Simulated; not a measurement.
# HgRu2: a trial structure relaxed, part 2 of 3

Aim: relax HgRu2 from this start, ThCu2 type (P6/mmm, No. 191), and see where it ends.

DFT PBE, scalar-relativistic, plane waves, PAW. Earlier steps stand in the parts before.

### Step 3. Coarse relaxation

Edit input.yaml of step 2 so:

```diff
@@ -22 +22,6 @@
   eigenvalues: true
+relax:
+  adjacent_minimum: "off"
+  f_tol: 0.04
+  max_steps: 70
+  cell: { stress_tol: 0.4 }
```

Launch:

```console
> dft run input.yaml --threads 1 --pin off --max-ram 2560MiB --backend cpu --events-out ev --progress --plain --runs-dir out
```

The program printed:

```text
Warning: RAYON_NUM_THREADS=1 ignored (pool sized by the plan → 1); use --threads N
Engine: dft, aarch64-unknown-linux-gnu
[... 4 set-up lines as earlier in the session ...]
  parameter kappa = 0.804
  parameter beta = 0.06672455060314922
  exchange = pbe_x(kappa = kappa, mu = beta*pi^2/3)
  correlation = pbe_c(beta = beta)
Crystal: 3 atoms, lattice volume = 49.507 Å³
Basis set: ecut = 420 eV, 953 PW (Γ), exchange–correlation on 60×60×48 points (8 copies of the dense FFT grid, shifted against one another)
Bands: 32, of which v1, the nominal top of the filled ones, is band 26 counted from 1 (25 counted from 0)
[... 2 set-up lines as earlier in the session ...]
k-points: 28 of 216
Non-local potential: Hg, projectors of the file, l = 0: 3, l = 1: 2, l = 2: 2, l = 3: 1
Non-local potential: Ru, projectors of the file, l = 0: 3, l = 1: 2, l = 2: 2, l = 3: 1
PAW form: soft (Blöchl's): semilocal exchange-correlation on the pseudo side does not see the compensation charge
PAW one-centre angular grid: Hg, 590 points (default); XC on 64 Gauss nodes
PAW one-centre angular grid: Ru, 590 points (default); XC on 64 Gauss nodes
Initial density: superposition of atomic densities (neutral atoms: chi_scale 0, normalization atom), corrected by the library's trained network
Initial wavefunctions: pseudopotential atomic-orbital guess
Functional: x = pbe(κ = 0.804, μ = 0.2195149727645171), c = pbe(β = 0.06672455060314922)
SCF iter   1: F=—  HF=-25568.600768 eV  |F-HF|=—  |Δ(HF+E_count)|=         —  Δρ=7.17e-3  dr2=1.59e-2  ethr=1.77e-3  ⟨swp⟩=4.9  Hψ=3025  notcnv=0
preconditioner: auto → Kerker (q_TF=auto, 2.751 Å⁻¹)  [metal: Δε(μ)=0.026 eV  Ē_g=8.129 eV  σ=0.100 eV  W_gap=0.14  n_scr=20 (ndim 8)  ℏωp=27.9 eV  f_vac=0.000  D(μ)=3.70/eV (n_scr^D=44)]
SCF iter   2: F=—  HF=-25568.602278 eV  |F-HF|=—  |Δ(HF+E_count)|=   1.51e-3  Δρ=3.92e-3  dr2=5.25e-3  ethr=3.05e-5  ⟨swp⟩=2.1  Hψ=1449  notcnv=0
SCF iter   3: F=—  HF=-25568.601825 eV  |F-HF|=—  |Δ(HF+E_count)|=   4.53e-4  Δρ=7.09e-4  dr2=2.22e-4  ethr=1.01e-5  ⟨swp⟩=2.5  Hψ=1342  notcnv=0
SCF iter   4: F=—  HF=-25568.601807 eV  |F-HF|=—  |Δ(HF+E_count)|=   1.75e-5  Δρ=1.79e-4  dr2=1.29e-5  ethr=4.27e-7  ⟨swp⟩=2.4  Hψ=1350  notcnv=0
SCF iter   5: F=—  HF=-25568.601825 eV  |F-HF|=—  |Δ(HF+E_count)|=   1.79e-5  Δρ=5.58e-5  dr2=1.28e-6  ethr=2.48e-8  ⟨swp⟩=2.1  Hψ=1441  notcnv=0
SCF iter   6: F=-25568.601825 eV  HF=-25568.601825 eV  |F-HF|=2.22e-8  |Δ(HF+E_count)|=   8.63e-8  Δρ=1.20e-5  dr2=8.29e-8  ethr=1.92e-10  ⟨swp⟩=5.2  Hψ=3829  notcnv=0
SCF 1 converged in 6 iterations: F = -25568.601825 eV  dr2 = 8.29e-8
relax step   1: F+E_penalty+E_count = -25568.60182531 eV  Δ(F+E_penalty+E_count) = +0.000e0 eV  max|allowed force component| = 1.542e-17 eV/Å  Δτ_max = 0.0000 Å  P = +8.354 GPa  Ω = 49.507 Å³  (6 SCF iters, dr2 threshold 1.00e-7 eV, accepted)
Crystal: 3 atoms, lattice volume = 51.057 Å³
Basis set: ecut = 420 eV, 1001 PW (Γ), exchange–correlation on 60×60×48 points (8 copies of the dense FFT grid, shifted against one another)
Initial density: handed on by an earlier stage of this run
Initial wavefunctions: those handed on with the density
iter 1 solved again at ethr=3.00e-5 eV; its pass at ethr=3.10e-3 eV (dr2=1.56e-2 eV) is discarded
SCF iter   1: F=—  HF=-25568.821196 eV  |F-HF|=—  |Δ(HF+E_count)|=         —  Δρ=9.03e-3  dr2=1.54e-2  ethr=3.00e-5  ⟨swp⟩=2.0  Hψ=4796  notcnv=0
preconditioner: auto → Kerker (q_TF=auto, 2.737 Å⁻¹)  [metal: Δε(μ)=0.052 eV  Ē_g=7.841 eV  σ=0.100 eV  W_gap=0.28  n_scr=20 (ndim 8)  ℏωp=27.5 eV  f_vac=0.000  D(μ)=4.18/eV (n_scr^D=44)]
SCF iter   2: F=—  HF=-25568.820092 eV  |F-HF|=—  |Δ(HF+E_count)|=   1.10e-3  Δρ=5.02e-3  dr2=6.22e-3  ethr=2.96e-5  ⟨swp⟩=1.0  Hψ=896  notcnv=0
SCF iter   3: F=—  HF=-25568.819018 eV  |F-HF|=—  |Δ(HF+E_count)|=   1.07e-3  Δρ=7.08e-4  dr2=3.41e-4  ethr=1.20e-5  ⟨swp⟩=2.2  Hψ=1273  notcnv=0
SCF iter   4: F=—  HF=-25568.818921 eV  |F-HF|=—  |Δ(HF+E_count)|=   9.64e-5  Δρ=1.64e-4  dr2=2.00e-5  ethr=6.55e-7  ⟨swp⟩=2.2  Hψ=1273  notcnv=0
SCF iter   5: F=—  HF=-25568.818907 eV  |F-HF|=—  |Δ(HF+E_count)|=   1.44e-5  Δρ=4.78e-5  dr2=1.27e-6  ethr=3.85e-8  ⟨swp⟩=2.1  Hψ=1361  notcnv=0
SCF iter   6: F=-25568.818907 eV  HF=-25568.818907 eV  |F-HF|=3.84e-8  |Δ(HF+E_count)|=   1.94e-7  Δρ=8.60e-6  dr2=5.81e-8  ethr=5.77e-10  ⟨swp⟩=5.0  Hψ=3728  notcnv=0
SCF 2 converged in 6 iterations: F = -25568.818907 eV  dr2 = 5.81e-8
relax step   2: F+E_penalty+E_count = -25568.81890673 eV  Δ(F+E_penalty+E_count) = -2.171e-1 eV  max|allowed force component| = 9.252e-18 eV/Å  Δτ_max = 0.0000 Å  P = -3.383 GPa  Ω = 51.057 Å³  energy of the carried Pulay correction = -9.196e-4 eV  (6 SCF iters, dr2 threshold 3.00e-7 eV, accepted)
Crystal: 3 atoms, lattice volume = 49.128 Å³
Basis set: ecut = 420 eV, 963 PW (Γ), exchange–correlation on 60×60×48 points (8 copies of the dense FFT grid, shifted against one another)
iter 1 solved again at ethr=2.52e-5 eV; its pass at ethr=3.10e-3 eV (dr2=1.31e-2 eV) is discarded
SCF iter   1: F=—  HF=-25568.891362 eV  |F-HF|=—  |Δ(HF+E_count)|=         —  Δρ=7.99e-3  dr2=1.33e-2  ethr=2.52e-5  ⟨swp⟩=2.1  Hψ=4799  notcnv=0
preconditioner: auto → Kerker (q_TF=auto, 2.754 Å⁻¹)  [metal: Δε(μ)=0.019 eV  Ē_g=8.097 eV  σ=0.100 eV  W_gap=0.11  n_scr=20 (ndim 8)  ℏωp=28.0 eV  f_vac=0.000  D(μ)=4.90/eV (n_scr^D=58)]
SCF iter   2: F=—  HF=-25568.889203 eV  |F-HF|=—  |Δ(HF+E_count)|=   2.16e-3  Δρ=4.26e-3  dr2=4.97e-3  ethr=2.52e-5  ⟨swp⟩=1.0  Hψ=896  notcnv=0
SCF iter   3: F=—  HF=-25568.887782 eV  |F-HF|=—  |Δ(HF+E_count)|=   1.42e-3  Δρ=6.60e-4  dr2=3.63e-4  ethr=9.56e-6  ⟨swp⟩=2.2  Hψ=1191  notcnv=0
SCF iter   4: F=—  HF=-25568.887665 eV  |F-HF|=—  |Δ(HF+E_count)|=   1.17e-4  Δρ=2.10e-4  dr2=2.21e-5  ethr=6.98e-7  ⟨swp⟩=2.0  Hψ=1144  notcnv=0
SCF iter   5: F=—  HF=-25568.887662 eV  |F-HF|=—  |Δ(HF+E_count)|=   2.90e-6  Δρ=4.33e-5  dr2=8.43e-7  ethr=4.25e-8  ⟨swp⟩=2.0  Hψ=1467  notcnv=0
SCF iter   6: F=-25568.887662 eV  HF=-25568.887662 eV  |F-HF|=1.70e-8  |Δ(HF+E_count)|=   6.55e-8  Δρ=9.14e-6  dr2=4.16e-8  ethr=5.77e-10  ⟨swp⟩=5.1  Hψ=3613  notcnv=0
SCF 3 converged in 6 iterations: F = -25568.887662 eV  dr2 = 4.16e-8
relax step   3: F+E_penalty+E_count = -25568.88766220 eV  Δ(F+E_penalty+E_count) = -6.876e-2 eV  max|allowed force component| = 9.252e-18 eV/Å  Δτ_max = 0.0000 Å  P = +0.819 GPa  Ω = 49.128 Å³  energy of the carried Pulay correction = -2.610e-4 eV  (6 SCF iters, dr2 threshold 3.00e-7 eV, accepted)
Crystal: 3 atoms, lattice volume = 48.426 Å³
Basis set: ecut = 420 eV, 951 PW (Γ), exchange–correlation on 60×60×48 points (8 copies of the dense FFT grid, shifted against one another)
iter 1 solved again at ethr=1.15e-5 eV; its pass at ethr=3.10e-3 eV (dr2=6.00e-3 eV) is discarded
SCF iter   1: F=—  HF=-25568.911080 eV  |F-HF|=—  |Δ(HF+E_count)|=         —  Δρ=3.93e-3  dr2=6.57e-3  ethr=1.15e-5  ⟨swp⟩=2.0  Hψ=4812  notcnv=0
preconditioner: auto → Kerker (q_TF=auto, 2.761 Å⁻¹)  [metal: Δε(μ)=0.036 eV  Ē_g=8.170 eV  σ=0.100 eV  W_gap=0.20  n_scr=20 (ndim 8)  ℏωp=28.2 eV  f_vac=0.000  D(μ)=3.99/eV (n_scr^D=44)]
SCF iter   2: F=—  HF=-25568.909906 eV  |F-HF|=—  |Δ(HF+E_count)|=   1.17e-3  Δρ=2.28e-3  dr2=2.75e-3  ethr=1.15e-5  ⟨swp⟩=1.0  Hψ=896  notcnv=0
SCF iter   3: F=—  HF=-25568.908983 eV  |F-HF|=—  |Δ(HF+E_count)|=   9.22e-4  Δρ=4.91e-4  dr2=1.57e-4  ethr=5.28e-6  ⟨swp⟩=2.1  Hψ=1167  notcnv=0
SCF iter   4: F=—  HF=-25568.908927 eV  |F-HF|=—  |Δ(HF+E_count)|=   5.61e-5  Δρ=1.29e-4  dr2=7.63e-6  ethr=3.02e-7  ⟨swp⟩=2.0  Hψ=1124  notcnv=0
SCF iter   5: F=—  HF=-25568.908926 eV  |F-HF|=—  |Δ(HF+E_count)|=   1.20e-6  Δρ=3.41e-5  dr2=7.36e-7  ethr=1.47e-8  ⟨swp⟩=2.2  Hψ=1505  notcnv=0
SCF iter   6: F=-25568.908926 eV  HF=-25568.908926 eV  |F-HF|=1.65e-8  |Δ(HF+E_count)|=   9.28e-8  Δρ=7.07e-6  dr2=3.11e-8  ethr=5.77e-10  ⟨swp⟩=4.9  Hψ=3207  notcnv=0
SCF 4 converged in 6 iterations: F = -25568.908926 eV  dr2 = 3.11e-8
relax step   4: F+E_penalty+E_count = -25568.90892603 eV  Δ(F+E_penalty+E_count) = -2.126e-2 eV  max|allowed force component| = 2.636e-17 eV/Å  Δτ_max = 0.0000 Å  P = +1.688 GPa  Ω = 48.426 Å³  energy of the carried Pulay correction = -8.594e-5 eV  (6 SCF iters, dr2 threshold 3.00e-7 eV, accepted)
Crystal: 3 atoms, lattice volume = 48.715 Å³
Basis set: ecut = 420 eV, 939 PW (Γ), exchange–correlation on 60×60×48 points (8 copies of the dense FFT grid, shifted against one another)
iter 1 solved again at ethr=3.69e-6 eV; its pass at ethr=3.10e-3 eV (dr2=1.92e-3 eV) is discarded
SCF iter   1: F=—  HF=-25568.909103 eV  |F-HF|=—  |Δ(HF+E_count)|=         —  Δρ=1.82e-3  dr2=1.66e-3  ethr=3.69e-6  ⟨swp⟩=2.0  Hψ=4771  notcnv=0
preconditioner: auto → none  [insulator: Δε(μ)=0.128 eV  Ē_g=8.113 eV  σ=0.100 eV  W_gap=0.60  n_scr=8 (ndim 8)  ℏωp=28.2 eV  f_vac=0.000  D(μ)=3.56/eV (n_scr^D=44)  ε∞_Penn≈13.0]
SCF iter   2: F=—  HF=-25568.908719 eV  |F-HF|=—  |Δ(HF+E_count)|=   3.84e-4  Δρ=7.12e-4  dr2=1.19e-4  ethr=3.20e-6  ⟨swp⟩=2.1  Hψ=1158  notcnv=0
SCF iter   3: F=—  HF=-25568.908709 eV  |F-HF|=—  |Δ(HF+E_count)|=   1.02e-5  Δρ=1.91e-4  dr2=6.45e-6  ethr=2.28e-7  ⟨swp⟩=2.2  Hψ=1281  notcnv=0
iter 4 did not close the SCF: its close was put off for the readings that it lacked (scf_convergence_deferred on its scf_iter line)
SCF iter   4: F=-25568.908710 eV  HF=-25568.908710 eV  |F-HF|=5.97e-9  |Δ(HF+E_count)|=   1.79e-6  Δρ=3.12e-5  dr2=1.76e-7  ethr=1.24e-8  ⟨swp⟩=2.2  Hψ=1393  notcnv=0
iter 5 did not close the SCF: its close was put off for the readings that it lacked (scf_convergence_deferred on its scf_iter line)
SCF iter   5: F=-25568.908711 eV  HF=-25568.908711 eV  |F-HF|=1.41e-8  |Δ(HF+E_count)|=   5.55e-8  Δρ=7.12e-6  dr2=1.98e-8  ethr=3.38e-10  ⟨swp⟩=2.0  Hψ=1455  notcnv=0
SCF iter   6: F=-25568.908711 eV  HF=-25568.908711 eV  |F-HF|=4.37e-11  |Δ(HF+E_count)|=   4.08e-9  Δρ=7.72e-7  dr2=1.39e-10  ethr=3.81e-11  ⟨swp⟩=2.0  Hψ=3093  notcnv=0
SCF 5 converged in 6 iterations: F = -25568.908711 eV  dr2 = 1.39e-10
relax step   5: F+E_penalty+E_count = -25568.90871053 eV  Δ(F+E_penalty+E_count) = +2.155e-4 eV  max|allowed force component| = 8.095e-17 eV/Å  Δτ_max = 0.0000 Å  P = -0.291 GPa  Ω = 48.715 Å³  energy of the carried Pulay correction = -2.791e-4 eV  (6 SCF iters, dr2 threshold 3.00e-7 eV, rejected (line search))
Crystal: 3 atoms, lattice volume = 48.937 Å³
iter 1 solved again at ethr=1.67e-6 eV; its pass at ethr=3.10e-3 eV (dr2=8.71e-4 eV) is discarded
SCF iter   1: F=—  HF=-25568.911659 eV  |F-HF|=—  |Δ(HF+E_count)|=         —  Δρ=1.49e-3  dr2=1.19e-3  ethr=1.67e-6  ⟨swp⟩=2.0  Hψ=4701  notcnv=0
preconditioner: auto → Kerker (q_TF=auto, 2.756 Å⁻¹)  [metal: Δε(μ)=0.034 eV  Ē_g=8.076 eV  σ=0.100 eV  W_gap=0.19  n_scr=20 (ndim 8)  ℏωp=28.1 eV  f_vac=0.000  D(μ)=4.08/eV (n_scr^D=44)]
SCF iter   2: F=—  HF=-25568.911462 eV  |F-HF|=—  |Δ(HF+E_count)|=   1.98e-4  Δρ=8.46e-4  dr2=4.27e-4  ethr=1.67e-6  ⟨swp⟩=1.2  Hψ=907  notcnv=0
SCF iter   3: F=—  HF=-25568.911349 eV  |F-HF|=—  |Δ(HF+E_count)|=   1.12e-4  Δρ=1.82e-4  dr2=2.10e-5  ethr=8.22e-7  ⟨swp⟩=2.0  Hψ=1116  notcnv=0
SCF iter   4: F=—  HF=-25568.911349 eV  |F-HF|=—  |Δ(HF+E_count)|=   8.14e-7  Δρ=3.33e-5  dr2=5.51e-7  ethr=4.04e-8  ⟨swp⟩=2.7  Hψ=1432  notcnv=0
SCF iter   5: F=—  HF=-25568.911351 eV  |F-HF|=—  |Δ(HF+E_count)|=   2.46e-6  Δρ=7.74e-6  dr2=4.76e-8  ethr=1.06e-9  ⟨swp⟩=2.6  Hψ=1393  notcnv=0
SCF iter   6: F=—  HF=-25568.911351 eV  |F-HF|=—  |Δ(HF+E_count)|=   8.75e-9  Δρ=2.39e-6  dr2=4.79e-9  ethr=9.15e-11  ⟨swp⟩=2.1  Hψ=1213  notcnv=0
SCF iter   7: F=-25568.911351 eV  HF=-25568.911351 eV  |F-HF|=4.00e-11  |Δ(HF+E_count)|=  9.42e-10  Δρ=5.59e-7  dr2=1.17e-10  ethr=3.69e-12  ⟨swp⟩=4.0  Hψ=3027  notcnv=0
SCF 6 converged in 7 iterations: F = -25568.911351 eV  dr2 = 1.17e-10
relax step   6: F+E_penalty+E_count = -25568.91135112 eV  Δ(F+E_penalty+E_count) = -2.425e-3 eV  max|allowed force component| = 6.939e-17 eV/Å  Δτ_max = 0.0000 Å  P = -0.577 GPa  Ω = 48.937 Å³  energy of the carried Pulay correction = -3.259e-4 eV  (7 SCF iters, accepted)
Crystal: 3 atoms, lattice volume = 48.746 Å³
iter 1 solved again at ethr=4.40e-7 eV; its pass at ethr=3.10e-3 eV (dr2=2.29e-4 eV) is discarded
SCF iter   1: F=—  HF=-25568.911905 eV  |F-HF|=—  |Δ(HF+E_count)|=         —  Δρ=4.83e-4  dr2=1.38e-4  ethr=4.40e-7  ⟨swp⟩=2.6  Hψ=4108  notcnv=0
preconditioner: auto → Kerker (q_TF=auto, 2.758 Å⁻¹)  [metal: Δε(μ)=0.027 eV  Ē_g=8.108 eV  σ=0.100 eV  W_gap=0.15  n_scr=20 (ndim 8)  ℏωp=28.1 eV  f_vac=0.000  D(μ)=3.91/eV (n_scr^D=44)]
SCF iter   2: F=—  HF=-25568.911880 eV  |F-HF|=—  |Δ(HF+E_count)|=   2.49e-5  Δρ=2.65e-4  dr2=4.42e-5  ethr=2.65e-7  ⟨swp⟩=1.4  Hψ=1010  notcnv=0
SCF iter   3: F=—  HF=-25568.911867 eV  |F-HF|=—  |Δ(HF+E_count)|=   1.31e-5  Δρ=6.71e-5  dr2=3.47e-6  ethr=8.50e-8  ⟨swp⟩=2.3  Hψ=1238  notcnv=0
iter 4 did not close the SCF: its close was put off for the readings that it lacked (scf_convergence_deferred on its scf_iter line)
SCF iter   4: F=-25568.911865 eV  HF=-25568.911866 eV  |F-HF|=1.01e-7  |Δ(HF+E_count)|=   1.02e-6  Δρ=1.74e-5  dr2=1.76e-7  ethr=6.68e-9  ⟨swp⟩=2.0  Hψ=1314  notcnv=0
iter 5 did not close the SCF: its close was put off for the readings that it lacked (scf_convergence_deferred on its scf_iter line)
SCF iter   5: F=-25568.911865 eV  HF=-25568.911865 eV  |F-HF|=3.74e-9  |Δ(HF+E_count)|=   3.37e-8  Δρ=3.51e-6  dr2=6.75e-9  ethr=3.38e-10  ⟨swp⟩=2.0  Hψ=1397  notcnv=0
SCF iter   6: F=-25568.911865 eV  HF=-25568.911865 eV  |F-HF|=1.60e-10  |Δ(HF+E_count)|=   1.22e-9  Δρ=7.78e-7  dr2=3.52e-10  ethr=1.30e-11  ⟨swp⟩=1.8  Hψ=2566  notcnv=0
SCF 7 converged in 6 iterations: F = -25568.911865 eV  dr2 = 3.52e-10
relax step   7: F+E_penalty+E_count = -25568.91186548 eV  Δ(F+E_penalty+E_count) = -5.144e-4 eV  max|allowed force component| = 1.542e-17 eV/Å  Δτ_max = 0.0000 Å  P = +0.010 GPa  Ω = 48.746 Å³  energy of the carried Pulay correction = -2.552e-4 eV  (6 SCF iters, dr2 threshold 3.00e-7 eV, accepted)
Basis set: ecut = 420 eV, 951 PW (Γ), exchange–correlation on 60×60×40 points (8 copies of the dense FFT grid, shifted against one another)
Initial wavefunctions: pseudopotential atomic-orbital guess (no wavefunctions were taken with the density)
iter 1 solved again at ethr=5.66e-8 eV; its pass at ethr=3.10e-3 eV (dr2=2.94e-5 eV) is discarded
SCF iter   1: F=—  HF=-25568.911950 eV  |F-HF|=—  |Δ(HF+E_count)|=         —  Δρ=7.18e-4  dr2=1.11e-5  ethr=5.66e-8  ⟨swp⟩=3.0  Hψ=5625  notcnv=0
preconditioner: auto → Kerker (q_TF=auto, 2.758 Å⁻¹)  [metal: Δε(μ)=0.024 eV  Ē_g=8.108 eV  σ=0.100 eV  W_gap=0.13  n_scr=20 (ndim 8)  ℏωp=28.1 eV  f_vac=0.000  D(μ)=3.92/eV (n_scr^D=44)]
SCF iter   2: F=—  HF=-25568.912319 eV  |F-HF|=—  |Δ(HF+E_count)|=   3.69e-4  Δρ=3.65e-4  dr2=2.71e-6  ethr=2.14e-8  ⟨swp⟩=1.0  Hψ=896  notcnv=0
SCF iter   3: F=—  HF=-25568.912436 eV  |F-HF|=—  |Δ(HF+E_count)|=   1.17e-4  Δρ=1.70e-5  dr2=2.72e-8  ethr=5.21e-9  ⟨swp⟩=2.3  Hψ=1379  notcnv=0
iter 4 did not close the SCF: its close was put off for the readings that it lacked (scf_convergence_deferred on its scf_iter line)
SCF iter   4: F=-25568.912436 eV  HF=-25568.912436 eV  |F-HF|=2.29e-10  |Δ(HF+E_count)|=   1.32e-7  Δρ=1.71e-6  dr2=5.03e-10  ethr=5.23e-11  ⟨swp⟩=2.3  Hψ=1406  notcnv=0
iter 5 did not close the SCF: its close was put off for the readings that it lacked (scf_convergence_deferred on its scf_iter line)
SCF iter   5: F=-25568.912436 eV  HF=-25568.912436 eV  |F-HF|=0.00e0  |Δ(HF+E_count)|=  2.29e-10  Δρ=3.64e-7  dr2=4.22e-11  ethr=1.00e-12  ⟨swp⟩=2.2  Hψ=1306  notcnv=0
SCF iter   6: F=-25568.912436 eV  HF=-25568.912436 eV  |F-HF|=3.64e-12  |Δ(HF+E_count)|=  2.55e-11  Δρ=8.39e-8  dr2=2.29e-12  ethr=1.00e-12  ⟨swp⟩=2.0  Hψ=2521  notcnv=0
SCF 8 converged in 6 iterations: F = -25568.912436 eV  dr2 = 2.29e-12
relax step   8: F+E_penalty+E_count = -25568.91243650 eV  Δ(F+E_penalty+E_count) = -5.710e-4 eV  max|allowed force component| = 3.084e-17 eV/Å  Δτ_max = 0.0000 Å  P = +0.053 GPa  Ω = 48.746 Å³  stress off target by 5.51e-2 GPa  SCF on the basis re-selected at this cell (its energy is not comparable with the rows above)  (6 SCF iters)
basis re-selected at this cell: Δ(F+E_penalty+E_count) = -5.710e-4 eV, ΔP = +0.043 GPa vs the last step (what re-selecting the basis moved, of the pressure what is left beyond the Pulay correction that the steps carried, after the strain that the cell walked since its last selection, with what the two solves' SCF thresholds leave and, on support functions, any second-order correction that the steps lacked; it is no measure of the basis error at this ecutwfc). The dense FFT grid was sized anew with the basis: this SCF ran on 30×30×20 points, the steps before it on 30×30×24, so part of this shift can come from that change (see relax.cell in the input reference). This SCF's stress stands 5.51e-2 GPa from its target on what of the cell is left free (relax.cell.stress_tol is 4.00e-1 GPa) and its largest allowed force component is 3.08e-17 eV/Å (relax.f_tol is 4.00e-2 eV/Å): within both
SCF converged after 6 iterations
Free energy (F): -25568.912436 eV
Harris-Foulkes:  -25568.912436 eV  (|F-HF|=3.64e-12)
Internal energy: -25568.892865 eV  (E = F + TS)
E sigma→0 (E₀):  -25568.902651 eV
Entropy (-TS):   -0.019572 eV (-6.524 meV/atom)
Fermi energy:    20.507713 eV
--- Per-component energies (eV) ---
  E_band       = -472.787358
  E_kinetic    = 1632.803617
  E_local      = -4882.445197  (includes V_loc(G=0)·N_el)
  E_nonlocal   = 761.599919
  E_hartree    = 1819.580274
  E_xc         = -600.681275
  E_vxc        = -739.687914  (∫ρ·V_xc dr)
  E_paw        = -16866.081234  (= ΣΔE_a)
  E_vpaw       = -884.218905  (= ΣTr[D̂ρ^β])
  E_aug_tail   = 0.000536  (compensation charges beyond the density's cutoff)
  E_ewald      = -7433.669504
  E_smearing   = -0.019572  (= −TS)
  E_closure    = -0.000000  (closes the sum)
  Σ components = -25568.912436   (vs F -25568.912436, Δ=0.00e0)
--- Forces (eV/Å), atoms counted from 1 ---
  atom   1  Hg     0.00000000     0.00000000     0.00000000
  atom   2  Ru     0.00000000     0.00000000     0.00000000
  atom   3  Ru    -0.00000000    -0.00000000    -0.00000000
  max |Σ_I F_I| component: 4.63e-18 eV/Å
--- Stress (GPa, compression-positive) ---
        0.052261      -0.000000       0.000000
       -0.000000       0.052261      -0.000000
        0.000000      -0.000000       0.055063
  P = ⅓ Tr σ = 0.0532 GPa (0.532 kbar)
--- Band table (eV; the first three rows and the last of 28) ---
  k-point 0: bands = ["-94.7664", "-52.1599", "-52.0097", "-43.1965", "-43.1965", "-43.1932", "-22.4296", "-22.4296", "-21.9061", "-21.8714", "-21.8714", "-21.7828", "10.9352", "12.1147", "13.0457", "13.0457", "13.8077", "13.8077", "16.8310", "17.1435", "17.1435", "17.9423", "18.2793", "18.2793", "19.3263", "19.3263", "21.1757", "21.1757", "24.8440", "27.2212", "27.2212", "27.2378"]
  k-point 1: bands = ["-94.7656", "-52.1528", "-52.0030", "-43.2168", "-43.1945", "-43.1945", "-22.4206", "-22.4206", "-21.9879", "-21.8650", "-21.8650", "-21.8568", "11.7064", "12.4769", "12.9831", "12.9831", "13.2714", "13.2714", "17.2929", "17.7105", "17.7105", "18.2727", "18.2727", "18.7955", "19.0099", "19.0099", "20.7376", "20.7376", "24.9178", "27.7056", "27.7056", "27.9651"]
  k-point 2: bands = ["-94.7640", "-52.1386", "-51.9896", "-43.2638", "-43.1905", "-43.1905", "-22.4025", "-22.4025", "-22.1491", "-22.0028", "-21.8524", "-21.8524", "12.4878", "12.4878", "12.8364", "12.8364", "13.1990", "13.7810", "18.0951", "18.0971", "18.0971", "18.5310", "18.5310", "18.7295", "18.7295", "20.0435", "20.0435", "20.9311", "24.4390", "26.2297", "28.6517", "28.6517"]
  k-point 27: bands = ["-94.7632", "-52.0575", "-52.0575", "-43.2875", "-43.1887", "-43.1887", "-22.4603", "-22.1513", "-22.1513", "-22.1215", "-22.1215", "-21.7745", "12.2749", "12.2749", "13.2705", "13.3564", "13.3564", "16.1073", "16.2632", "16.9639", "16.9639", "17.8608", "17.8608", "20.0416", "21.0120", "21.4984", "21.4984", "22.0604", "22.8774", "24.5375", "24.5375", "26.6134"]
--- Relaxed structure (7 steps of the walk, 6 accepted, 1 SCFs on fresh bases) ---
  F+E_penalty+E_count = -25568.91243650 eV   max|allowed force component| = 3.084e-17 eV/Å   (the final SCF, on the basis selected at the relaxed cell)
  cell:  # Å, volume = 48.7462 Å³
    - [4.447023029086217, -3.0799717054801715e-11, 5.1010685498658085e-34]
    - [-2.223511514516435, 3.8512349144184883, 1.2595711270473254e-33]
    - [1.7259256227589045e-34, 1.3807404982071236e-33, 2.8462392145230098]
  atoms:
    - { symbol: Hg, position: [3.66333649736712e-34, 1.685880211255936e-35, 8.236092143148846e-84] }
    - { symbol: Ru, position: [0.33333333333333337, 0.6666666666666666, 0.5000000000000001] }
    - { symbol: Ru, position: [0.6666666666666667, 0.3333333333333333, 0.5000000000000001] }
```

Run time: 17 s. Hardware: 1 thread of Arm Neoverse V2, shared host; peak memory 0.34 GiB.

Step by step:

| step | energy from step 1 (eV/cell) | largest force component (eV/Å) | pressure (GPa) | volume (Å³) |
| --- | --- | --- | --- | --- |
| 1 | 0.0000 | 0.0000 | 8.35 | 49.51 |
| 2 | -0.2171 | 0.0000 | -3.38 | 51.06 |
| 3 | -0.2858 | 0.0000 | 0.82 | 49.13 |
| 4 | -0.3071 | 0.0000 | 1.69 | 48.43 |
| 5 | -0.3069 | 0.0000 | -0.29 | 48.71 |
| 6 | -0.3095 | 0.0000 | -0.58 | 48.94 |
| 7 | -0.3100 | 0.0000 | 0.01 | 48.75 |
| 8 | -0.3106 | 0.0000 | 0.05 | 48.75 |

Step 1 is the start. Step 8 repeats the geometry before it on a plane-wave basis chosen anew for that cell, so its energy need not be comparable with the rows above. Step 5 was tried and not accepted.

|  | before | after | change |
| --- | --- | --- | --- |
| a (Å) | 4.168 | 4.447 | +6.7 % |
| b (Å) | 4.168 | 4.447 | +6.7 % |
| c (Å) | 3.291 | 2.846 | -13.5 % |
| volume (Å³/atom) | 16.50 | 16.25 | -1.5 % |
| shortest distance (Å) | 2.406 | 2.567 | +6.7 % |
| space group (0.01 Å) | P6/mmm | P6/mmm | same |

Forces and stress were held to the start's 24 operations: a distortion of lower symmetry was not tested.

(Part 2 of 3 ends here.)
